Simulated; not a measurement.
# SnS: the cost of one run

Program: an electronic-structure code. Level of theory: DFT PBE, scalar-relativistic, plane waves, PAW. These are calculated values, not measurements.

4 further runs of the same task are left out: 3 that didn't finish, 1 set aside as unsound or not needed.

### Step 1. The starting structure

It takes space group P6_3/mmc (No. 194, hexagonal). Conventional cell: a = 4.029 Å, b = 4.029 Å, c = 7.257 Å, α = 90.00°, β = 90.00°, γ = 120.00°. Sn (site symmetry -3m) has 6 S at 2.95 Å as nearest neighbours. S (site symmetry -6m2) is surrounded by 6 Sn at 2.95 Å.

Structure file:

```
Sn S
1.0
     4.02874    0.00000    0.00000
    -2.01437    3.48899    0.00000
     0.00000    0.00000    7.25718
Sn S
2 2
Direct
  0.00000 0.00000 0.00000
  0.00000 0.00000 0.50000
  0.33333 0.66667 0.25000
  0.66667 0.33333 0.75000
```

It is the end of an earlier relaxation with the same method, from a database cell with other species swapped in; it is a trial structure. At a tolerance of 0.05 Å it has space group P6_3/mmc (No. 194); it has 25.50 Å³/atom, an uncorrected energy of -0.34 eV/atom over the elements.

### Step 2. Static run: bands, density of states and charges

Input file input.yaml:

```yaml
crystal:
  lattice:
    - [4.0287361644, 0.0, 0.0]
    - [-2.0143680822, 3.4889878635, 0.0]
    - [0.0, 0.0, 7.2571848151]
  atoms:
    - { symbol: Sn, position: [0.0, 0.0, 0.0] }
    - { symbol: Sn, position: [0.0, 0.0, 0.5] }
    - { symbol: S, position: [0.3333333333, 0.6666666667, 0.25] }
    - { symbol: S, position: [0.6666666667, 0.3333333333, 0.75] }
basis:
  ecutwfc: 420
kpoints:
  mp_grid: { grid: [15, 15, 6] }
  band_path:
    path:
      - [[0.0, 0.0, 0.0], [0.5, 0.0, 0.0], [0.33333333, 0.33333333, 0.0], [0.0, 0.0, 0.0], [0.0, 0.0, 0.5], [0.5, 0.0, 0.5], [0.33333333, 0.33333333, 0.5], [0.0, 0.0, 0.5]]
      - [[0.5, 0.0, 0.5], [0.5, 0.0, 0.0]]
      - [[0.33333333, 0.33333333, 0.5], [0.33333333, 0.33333333, 0.0]]
    npoints: 14
hamiltonian:
  xc: pbe
scf:
  occupations: { method: gaussian, width: 0.1 }
  n_extra_bands: 10
output:
  forces: true
  stress: true
  eigenvalues: true
  populations: true
  dos: { projected: true, de: 0.02, nscf_kmesh: { grid: [18, 18, 8] } }
  bader: true
  write_density: true
  write_potential: true
  elf: true
  volumetric_format: npy
```

On the command line:

```console
$ dft run input.yaml --threads 1 --pin off --max-ram 2048MiB --backend cpu --events-out ev --progress --plain --runs-dir out
```

What time and memory should one allow on 1 thread of Intel Xeon Platinum 8375C at 2.90GHz (Ice Lake), shared host?

About 67 s, with a peak of 0.64 GiB.
